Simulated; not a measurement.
# Br: energy over the lattice constants a and c

Program: an electronic-structure code. Level of theory: DFT PBE+D3(BJ), scalar-relativistic, plane waves, PAW. These are calculated values, not measurements.

### 1 The structure to begin with

It takes space group I4/mmm (No. 139, tetragonal). The conventional cell has a = 2.843 Å, b = 2.843 Å, c = 7.106 Å, α = 90.00°, β = 90.00°, γ = 90.00°. Br (site symmetry 4/mmm) has 4 Br at 2.84 Å as nearest neighbours.

As a file:

```
Br
1.0
    -1.42165    1.42165    3.55321
     1.42165   -1.42165    3.55321
     1.42165    1.42165   -3.55321
Br
1
Direct
  0.00000 0.00000 0.00000
```

It goes back to a database entry, which need not be the stable form.

This cell was relaxed beforehand with the same method: volume 28.73 Å³/atom, gap on the mesh none (metal).

### 2 Plan of the scan

The energy is mapped over the lattice constants a and c of the conventional cell.

The axes are (1) lattice constant a (and b): 7 values from 2.701 to 2.986 Å; (2) lattice constant c: 7 values from 6.083 to 8.130 Å.

Nothing else is relaxed (symmetry fixes all fractional coordinates). Energies count from the relaxed crystal. Points are written as (first, second).

### 3 The run at (2.891 Å, 8.130 Å)

The input, input.yaml:

```yaml
crystal:
  lattice:
    - [-1.44535, 1.44535, 4.0649]
    - [1.44535, -1.44535, 4.0649]
    - [1.44535, 1.44535, -4.0649]
  atoms:
    - { symbol: Br, position: [0.0, 0.0, 0.0] }
basis:
  ecutwfc: 420
kpoints:
  mp_grid: { grid: [22, 22, 22] }
hamiltonian:
  xc: pbe
  dispersion: d3bj
scf:
  occupations: { method: gaussian, width: 0.15 }
output:
  forces: true
  stress: true
  eigenvalues: true
```

Command:

```bash
dft run input.yaml --threads 1 --pin off --max-ram 2048MiB --backend cpu --events-out ev --progress --plain --runs-dir out
```

What time and memory should one allow on 1 thread of Intel Xeon 6975P-C (Granite Rapids), shared host?

About 6.2 s, with a peak of 0.56 GiB.
